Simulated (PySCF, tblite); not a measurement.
# C₆H₁₀O₂: Lewis adducts, NMR shifts

What do calculations give for the Lewis adducts, NMR shifts of C₆H₁₀O₂ (`C=C(C)COC(C)=O`)?

Programs: tblite 0.8.0 and PySCF 2.14.0, with routines of our own; each step states its level. All values are computed. Atoms count from 0.

### 1 The starting structure

18 atoms, charge 0, multiplicity 1; geometry from: start built from the parent or by distance geometry.

### 2 Relaxing the molecule with GFN2-xTB

What the job is given:

```
{"job": {"kind": "relax", "xc": "GFN2-xTB", "basis": "xTB"}, "charge": 0, "multiplicity": 1}
C     -2.201000     0.847400     0.265800
C     -1.369200     0.155300    -0.505500
C     -1.649000    -1.261200    -0.926900
C     -0.041700     0.733300    -0.956300
O      1.023800    -0.050300    -0.349500
C      1.618600     0.499600     0.719000
C      2.690600    -0.420700     1.226700
O      1.379600     1.594000     1.235100
H     -3.158500     0.432900     0.593400
H     -1.994000     1.860900     0.603600
H     -2.660800    -1.588900    -0.598300
H     -0.935100    -1.962500    -0.532700
H     -1.664000    -1.312200    -2.006500
H      0.050300     0.624800    -2.033700
H      0.043300     1.805600    -0.712700
H      3.449100    -0.570000     0.492300
H      3.162000     0.018100     2.125400
H      2.238200    -1.393600     1.517400
```

On the command line:

```console
$ OMP_NUM_THREADS=1 python redox_run.py task.json out
```

This one command runs all jobs of the session in turn.

The log of the run:

```text
step      E/eV     max force
  0    -709.03568    2.490
  1    -709.12208    2.671
  2    -709.16911    0.450
  3    -709.17984    0.235
  4    -709.18722    0.161
  5    -709.19184    0.175
  6    -709.19586    0.169
  7    -709.19747    0.129
  8    -709.19835    0.064
  9    -709.19889    0.059
 10    -709.19939    0.059
 11    -709.19979    0.050
 12    -709.20021    0.043
 13    -709.20050    0.042
 14    -709.20072    0.047
 15    -709.20093    0.043
 16    -709.20116    0.044
 17    -709.20136    0.030
 18    -709.20149    0.024
 19    -709.20157    0.024
 20    -709.20163    0.022
 21    -709.20171    0.024
 22    -709.20179    0.027
 23    -709.20187    0.022
 24    -709.20195    0.022
 25    -709.20201    0.021
 26    -709.20207    0.024
 27    -709.20213    0.025
 28    -709.20221    0.026
 29    -709.20230    0.033
 30    -709.20241    0.028
 31    -709.20251    0.028
 32    -709.20264    0.033
 33    -709.20282    0.041
 34    -709.20308    0.057
 35    -709.20337    0.056
 36    -709.20365    0.041
 37    -709.20388    0.033
 38    -709.20409    0.041
 39    -709.20431    0.042
 40    -709.20451    0.030
 41    -709.20468    0.031
 42    -709.20482    0.026
 43    -709.20493    0.025
 44    -709.20499    0.020
 45    -709.20504    0.023
 46    -709.20510    0.024
 47    -709.20517    0.018
 48    -709.20522    0.012
 49    -709.20524    0.012
 50    -709.20527    0.011
 51    -709.20530    0.014
 52    -709.20534    0.016
 53    -709.20538    0.017
 54    -709.20543    0.019
 55    -709.20548    0.018
 56    -709.20554    0.020
 57    -709.20560    0.018
 58    -709.20564    0.013
 59    -709.20567    0.011
 60    -709.20570    0.015
 61    -709.20574    0.021
 62    -709.20579    0.021
 63    -709.20584    0.018
 64    -709.20590    0.022
 65    -709.20600    0.027
 66    -709.20616    0.032
 67    -709.20636    0.036
 68    -709.20655    0.033
 69    -709.20670    0.025
 70    -709.20681    0.025
 71    -709.20686    0.045
 72    -709.20694    0.020
 73    -709.20700    0.019
 74    -709.20705    0.017
 75    -709.20710    0.017
 76    -709.20715    0.016
 77    -709.20719    0.015
 78    -709.20723    0.016
 79    -709.20727    0.015
 80    -709.20730    0.012
 81    -709.20732    0.009
```

The steps of the relaxation: (not every step is listed)

| step | energy from step 0 (eV) | largest force (eV/Å) |
| --- | --- | --- |
| 0 | 0.0000 | 2.4901 |
| 1 | -0.0864 | 2.6705 |
| 2 | -0.1334 | 0.4499 |
| 3 | -0.1442 | 0.2346 |
| 4 | -0.1515 | 0.1615 |
| 5 | -0.1562 | 0.1749 |
| 6 | -0.1602 | 0.1691 |
| 7 | -0.1618 | 0.1291 |
| 8 | -0.1627 | 0.0645 |
| 14 | -0.1650 | 0.0469 |
| 20 | -0.1660 | 0.0222 |
| 26 | -0.1664 | 0.0237 |
| 32 | -0.1670 | 0.0326 |
| 38 | -0.1684 | 0.0405 |
| 44 | -0.1693 | 0.0199 |
| 50 | -0.1696 | 0.0108 |
| 56 | -0.1699 | 0.0202 |
| 62 | -0.1701 | 0.0208 |
| 68 | -0.1709 | 0.0325 |
| 74 | -0.1714 | 0.0172 |
| 76 | -0.1715 | 0.0162 |
| 77 | -0.1715 | 0.0154 |
| 78 | -0.1716 | 0.0158 |
| 79 | -0.1716 | 0.0147 |
| 80 | -0.1716 | 0.0124 |
| 81 | -0.1716 | 0.0091 |

Distances of close pairs at the start and the end, largest changes first:

| bond | before (Å) | after (Å) | change (Å) |
| --- | --- | --- | --- |
| C5–O7 | 1.233 | 1.201 | -0.032 |
| C2–H10 | 1.113 | 1.086 | -0.027 |
| C6–H17 | 1.112 | 1.088 | -0.024 |
| C3–O4 | 1.455 | 1.434 | -0.021 |
| C6–H16 | 1.106 | 1.085 | -0.020 |
| C6–H15 | 1.066 | 1.086 | +0.020 |
| C0–H8 | 1.094 | 1.077 | -0.017 |
| C2–H11 | 1.076 | 1.089 | +0.013 |

The next job starts from the end point, and lists it.

### 3 Vibrational analysis with GFN2-xTB

What the job is given:

```
{"job": {"kind": "ir", "xc": "GFN2-xTB", "basis": "xTB"}, "charge": 0, "multiplicity": 1}
C     -2.124310     0.864946     0.297783
C     -1.343170     0.157132    -0.500493
C     -1.650648    -1.239214    -0.944873
C     -0.032288     0.704831    -1.006429
O      1.069688     0.005703    -0.412491
C      1.532891     0.472602     0.751944
C      2.644528    -0.404997     1.267774
O      1.119006     1.459126     1.298442
H     -3.053055     0.470098     0.673796
H     -1.865614     1.861727     0.610070
H     -2.526419    -1.629408    -0.434298
H     -0.799487    -1.887780    -0.742579
H     -1.832672    -1.256022    -2.019408
H      0.073016     0.539919    -2.082046
H      0.056827     1.769832    -0.773729
H      3.356022    -0.607444     0.472167
H      3.135930     0.083229     2.103350
H      2.222234    -1.351643     1.597713
```

The log of the run:

```text
mode    cm-1     km/mol
  1     -22.7      0.63
  2      30.6      1.46
  3      46.8      0.98
  4      88.3      2.67
  5     142.7      0.42
  6     235.9      7.68
  7     261.0      3.62
  8     379.4      0.92
  9     401.5      4.53
 10     421.3      1.64
 11     536.9      8.91
 12     587.1     17.69
 13     631.9      5.29
 14     718.5      2.63
 15     867.0      5.20
 16     870.5     11.68
 17     910.1     28.09
 18     948.7      1.97
 19     981.9      5.50
 20     987.9      4.66
 21    1005.6     34.53
 22    1038.9     56.00
 23    1045.5      4.87
 24    1062.3     12.66
 25    1180.4    273.69
 26    1227.1    111.21
 27    1271.9     19.37
 28    1306.2      9.27
 29    1365.6     37.63
 30    1394.7      6.36
 31    1412.2      5.53
 32    1430.6      1.69
 33    1444.4     12.88
 34    1448.2     11.19
 35    1473.6      5.45
 36    1481.9      6.76
 37    1733.3     11.46
 38    1785.7    403.29
 39    2957.9     20.42
 40    2961.8     18.63
 41    3001.8     27.81
 42    3022.3     18.29
 43    3031.2      5.36
 44    3048.1      3.69
 45    3053.7     26.59
 46    3070.0      8.59
 47    3107.5     16.25
 48    3136.6     31.01
ZPE 386.212  H(298)-E 414.717  G(298)-E 294.827 kJ/mol  S 402.11 J/(mol K)
```

Which atoms move in the most intense modes:

| cm⁻¹ | km/mol | atoms |
| --- | --- | --- |
| 910 | 28.1 | H8 40 %, H9 31 %, C0 22 % |
| 1006 | 34.5 | H17 29 %, C5 24 %, H15 23 %, C6 18 % |
| 1039 | 56.0 | O4 27 %, C3 21 %, H11 12 % |
| 1180 | 273.7 | C5 47 %, H13 22 % |
| 1227 | 111.2 | H13 26 %, H14 24 %, O4 17 %, C5 15 % |
| 1366 | 37.6 | H17 27 %, H15 27 %, H16 23 %, C6 21 % |
| 1786 | 403.3 | C5 63 %, O7 35 % |
| 3137 | 31.0 | H9 65 %, H8 26 % |

### 4 Geometry optimisation at PBE0-D3(BJ)/ma-def2-SVP

The job, as its differences from that of step 3:

```diff
@@ -1,2 +1,2 @@
-{"job": {"kind": "ir", "xc": "GFN2-xTB", "basis": "xTB"}, "charge": 0, "multiplicity": 1}
+{"job": {"xc": "PBE0", "basis": "ma-def2-SVP", "d3": "d3bj", "grid": 1, "kind": "geom"}, "charge": 0, "multiplicity": 1}
 C     -2.124310     0.864946     0.297783
```

The log of the run:

```text
step   0  E = -384.39892348  max force = 0.013702
step   1  E = -384.40059196  max force = 0.002948
step   2  E = -384.40064472  max force = 0.000592
step   3  E = -384.40066822  max force = 0.000913
step   4  E = -384.40068249  max force = 0.000618
step   5  E = -384.40068410  max force = 0.000116
optimisation converged
```

Wall time 75 s (1 thread of AMD EPYC 7R43, shared host); peak memory 0.8 GiB.

Step by step:

| step | energy from step 0 (eV) | largest force component (eV/Å) |
| --- | --- | --- |
| 0 | 0.0000 | 0.7046 |
| 1 | -0.0454 | 0.1516 |
| 2 | -0.0468 | 0.0304 |
| 3 | -0.0475 | 0.0469 |
| 4 | -0.0479 | 0.0318 |
| 5 | -0.0479 | 0.0060 |

Close pairs (by a distance rule), those that changed most:

| bond | before (Å) | after (Å) | change (Å) |
| --- | --- | --- | --- |
| C0–H9 | 1.076 | 1.093 | +0.017 |
| C0–H8 | 1.077 | 1.094 | +0.017 |
| C0–C1 | 1.322 | 1.338 | +0.015 |
| C2–H12 | 1.090 | 1.103 | +0.013 |
| C6–H17 | 1.088 | 1.101 | +0.013 |
| C2–H11 | 1.089 | 1.102 | +0.013 |
| C2–H10 | 1.086 | 1.099 | +0.012 |
| C6–H15 | 1.086 | 1.098 | +0.012 |

The final coordinates are the input of the step that follows.

| at the end point | value |
| --- | --- |
| point group (found at 0.08 Å tolerance) | C1 |
| rotational constants (GHz, main isotopes) | 3.644, 1.287, 1.122 |
| dipole moment (D) | 2.15 |

### 5 Single point (C₆H₁₀O₂): wB97X-D3(BJ)/ma-def2-SVP

Geometry: PBE0-D3(BJ)/ma-def2-SVP.

What the job is given:

```
{"job": {"kind": "sp", "xc": "wB97X", "basis": "ma-def2-SVP", "d3": "d3bj", "grid": 2}, "charge": 0, "multiplicity": 1}
C     -2.232200     0.807109     0.324937
C     -1.372136     0.120304    -0.435300
C     -1.581792    -1.306882    -0.840676
C     -0.117614     0.775635    -0.943693
O      1.053441     0.098772    -0.473782
C      1.567087     0.505284     0.698739
C      2.725762    -0.354896     1.107364
O      1.134893     1.435464     1.328814
H     -3.161975     0.356485     0.683477
H     -2.028756     1.839701     0.619590
H     -2.510469    -1.716185    -0.420159
H     -0.741364    -1.936116    -0.506290
H     -1.626966    -1.401687    -1.938899
H     -0.059742     0.701573    -2.040363
H     -0.074499     1.831530    -0.644607
H      3.384857    -0.555960     0.252333
H      3.278962     0.132340     1.918069
H      2.342172    -1.322880     1.464608
```

The log of the run:

```text
coarse grid: 14888 points
cycle   1  E = -384.7499678499  dE =  1.323e+00  |g| = 8.896e-01  |ddm| = 4.841e+00
cycle   2  E = -384.6946812665  dE =  5.529e-02  |g| = 1.119e+00  |ddm| = 2.310e+00
cycle   3  E = -384.9152972151  dE = -2.206e-01  |g| = 1.194e-01  |ddm| = 1.402e+00
cycle   4  E = -384.9174653802  dE = -2.168e-03  |g| = 6.506e-02  |ddm| = 1.775e-01
cycle   5  E = -384.9182709690  dE = -8.056e-04  |g| = 1.043e-02  |ddm| = 8.481e-02
cycle   6  E = -384.9183012636  dE = -3.029e-05  |g| = 3.542e-03  |ddm| = 2.438e-02
cycle   7  E = -384.9183055846  dE = -4.321e-06  |g| = 9.703e-04  |ddm| = 9.848e-03
final grid: 143384 points
cycle   8  E = -384.9842613605  dE = -2.682e-05  |g| = 7.185e-03  |ddm| = 4.182e-02
cycle   9  E = -384.9842603427  dE =  1.018e-06  |g| = 7.879e-03  |ddm| = 1.359e-02
cycle  10  E = -384.9842710697  dE = -1.073e-05  |g| = 4.163e-04  |ddm| = 6.650e-03
cycle  11  E = -384.9842710977  dE = -2.799e-08  |g| = 2.687e-04  |ddm| = 7.606e-04
cycle  12  E = -384.9842711107  dE = -1.299e-08  |g| = 8.946e-05  |ddm| = 4.593e-04
cycle  13  E = -384.9842711124  dE = -1.676e-09  |g| = 1.016e-05  |ddm| = 1.051e-04
converged SCF energy = -384.9842711124
```

Run time: 11 s. Hardware: 1 thread of AMD EPYC 7R43, shared host; peak memory 0.94 GiB.

### 6 Optimising the geometry with GFN2-xTB

This step treats C₆H₁₁O₂−, `C=C(C)CO[C@H](C)[O-]`.

What the job is given:

```
{"job": {"kind": "relax", "xc": "GFN2-xTB", "basis": "xTB"}, "charge": -1, "multiplicity": 1}
C     -2.216000     0.801000     0.319700
C     -1.382900     0.129000    -0.458300
C     -1.564300    -1.314500    -0.837500
C     -0.120100     0.790300    -0.964300
O      1.050200     0.094900    -0.462400
C      1.556100     0.503600     0.690000
C      2.726200    -0.349100     1.096400
O      1.146300     1.444500     1.333800
H     -3.153000     0.349600     0.682200
H     -2.038100     1.837000     0.624900
H     -2.517400    -1.720200    -0.427000
H     -0.749800    -1.942800    -0.506400
H     -1.638100    -1.399300    -1.922300
H     -0.052300     0.699700    -2.049200
H     -0.082000     1.848500    -0.644100
H      3.378500    -0.554100     0.273300
H      3.280200     0.138500     1.921100
H      2.338600    -1.334300     1.461100
H      2.279100     1.173300     0.190300
```

The log of the run:

```text
step      E/eV     max force
  0    -724.12401   10.679
  1    -726.17852    5.257
  2    -726.81352    2.512
  3    -727.15986    1.314
  4    -727.26954    1.039
  5    -727.36182    0.672
  6    -727.40673    0.583
  7    -727.43262    0.535
  8    -727.46101    0.481
  9    -727.48615    0.549
 10    -727.50382    0.483
 11    -727.51332    0.249
 12    -727.51823    0.154
 13    -727.52074    0.135
 14    -727.52279    0.169
 15    -727.52441    0.116
 16    -727.52550    0.088
 17    -727.52632    0.081
 18    -727.52721    0.121
 19    -727.52824    0.124
 20    -727.52920    0.078
 21    -727.52989    0.075
 22    -727.53041    0.059
 23    -727.53093    0.074
 24    -727.53155    0.089
 25    -727.53221    0.081
 26    -727.53288    0.065
 27    -727.53354    0.077
 28    -727.53421    0.074
 29    -727.53488    0.059
 30    -727.53550    0.057
 31    -727.53605    0.050
 32    -727.53661    0.060
 33    -727.53723    0.061
 34    -727.53793    0.062
 35    -727.53871    0.070
 36    -727.53964    0.084
 37    -727.54085    0.099
 38    -727.54256    0.110
 39    -727.54487    0.105
 40    -727.54752    0.132
 41    -727.54990    0.125
 42    -727.55190    0.102
 43    -727.55406    0.147
 44    -727.55229    0.302
 45    -727.55882    0.145
 46    -727.56137    0.135
 47    -727.56803    0.243
 48    -727.57027    0.132
 49    -727.57434    0.139
 50    -727.58091    0.155
 51    -727.58408    0.198
 52    -727.58887    0.164
 53    -727.59268    0.119
 54    -727.59538    0.154
 55    -727.59818    0.141
 56    -727.60155    0.184
 57    -727.60423    0.149
 58    -727.60720    0.107
 59    -727.60980    0.111
 60    -727.61195    0.136
 61    -727.61550    0.165
 62    -727.61971    0.151
 63    -727.62696    0.189
 64    -727.62944    0.189
 65    -727.63233    0.113
 66    -727.63442    0.108
 67    -727.63605    0.093
 68    -727.63797    0.120
 69    -727.63924    0.064
 70    -727.64045    0.076
 71    -727.64167    0.076
 72    -727.64304    0.074
 73    -727.64443    0.077
 74    -727.64557    0.080
 75    -727.64681    0.135
 76    -727.64824    0.134
 77    -727.65124    0.089
 78    -727.65227    0.100
 79    -727.65335    0.079
 80    -727.65401    0.056
 81    -727.65466    0.058
 82    -727.65520    0.057
 83    -727.65579    0.056
 84    -727.65653    0.060
 85    -727.65758    0.078
 86    -727.65896    0.101
 87    -727.66066    0.123
 88    -727.66252    0.103
 89    -727.66432    0.083
 90    -727.66561    0.099
 91    -727.66630    0.112
 92    -727.66736    0.082
 93    -727.66793    0.049
 94    -727.66840    0.044
 95    -727.66875    0.044
 96    -727.66899    0.041
 97    -727.66916    0.034
 98    -727.66932    0.026
 99    -727.66950    0.027
100    -727.66967    0.027
101    -727.66983    0.026
102    -727.67000    0.024
103    -727.67022    0.030
104    -727.67046    0.038
105    -727.67069    0.045
106    -727.67092    0.045
107    -727.67122    0.038
108    -727.67170    0.047
109    -727.67235    0.059
110    -727.67307    0.065
111    -727.67372    0.065
112    -727.67435    0.065
113    -727.67516    0.081
114    -727.67627    0.080
115    -727.67746    0.073
116    -727.67829    0.080
117    -727.67885    0.069
118    -727.67943    0.062
119    -727.68028    0.064
120    -727.68093    0.055
121    -727.68156    0.054
122    -727.68201    0.049
123    -727.68237    0.046
124    -727.68268    0.040
125    -727.68295    0.040
126    -727.68313    0.027
127    -727.68327    0.027
128    -727.68344    0.027
129    -727.68360    0.032
130    -727.68372    0.029
131    -727.68378    0.014
132    -727.68381    0.010
133    -727.68383    0.010
134    -727.68386    0.012
135    -727.68388    0.010
136    -727.68389    0.010
```

Relaxation path: (not every step is listed)

| step | energy from step 0 (eV) | largest force (eV/Å) |
| --- | --- | --- |
| 0 | 0.0000 | 10.6790 |
| 1 | -2.0545 | 5.2573 |
| 2 | -2.6895 | 2.5116 |
| 3 | -3.0358 | 1.3137 |
| 4 | -3.1455 | 1.0387 |
| 5 | -3.2378 | 0.6721 |
| 6 | -3.2827 | 0.5833 |
| 7 | -3.3086 | 0.5345 |
| 8 | -3.3370 | 0.4813 |
| 20 | -3.4052 | 0.0784 |
| 32 | -3.4126 | 0.0602 |
| 44 | -3.4283 | 0.3024 |
| 56 | -3.4775 | 0.1837 |
| 68 | -3.5140 | 0.1203 |
| 80 | -3.5300 | 0.0557 |
| 92 | -3.5434 | 0.0824 |
| 104 | -3.5465 | 0.0377 |
| 116 | -3.5543 | 0.0802 |
| 128 | -3.5594 | 0.0269 |
| 131 | -3.5598 | 0.0143 |
| 132 | -3.5598 | 0.0102 |
| 133 | -3.5598 | 0.0105 |
| 134 | -3.5598 | 0.0120 |
| 135 | -3.5599 | 0.0099 |
| 136 | -3.5599 | 0.0099 |

Distances of close pairs at the start and the end, largest changes first:

| bond | before (Å) | after (Å) | change (Å) |
| --- | --- | --- | --- |
| O4–C5 | 1.323 | 1.578 | +0.254 |
| C3–O4 | 1.451 | 1.380 | -0.071 |
| C5–C6 | 1.504 | 1.562 | +0.058 |
| C5–O7 | 1.211 | 1.266 | +0.055 |
| C6–H17 | 1.120 | 1.089 | -0.031 |
| C5–H18 | 1.105 | 1.135 | +0.030 |
| C2–H10 | 1.114 | 1.090 | -0.024 |
| C0–H8 | 1.101 | 1.081 | -0.020 |

The next job starts from the end point, and lists it.

(Part 1 of 4 ends here.)
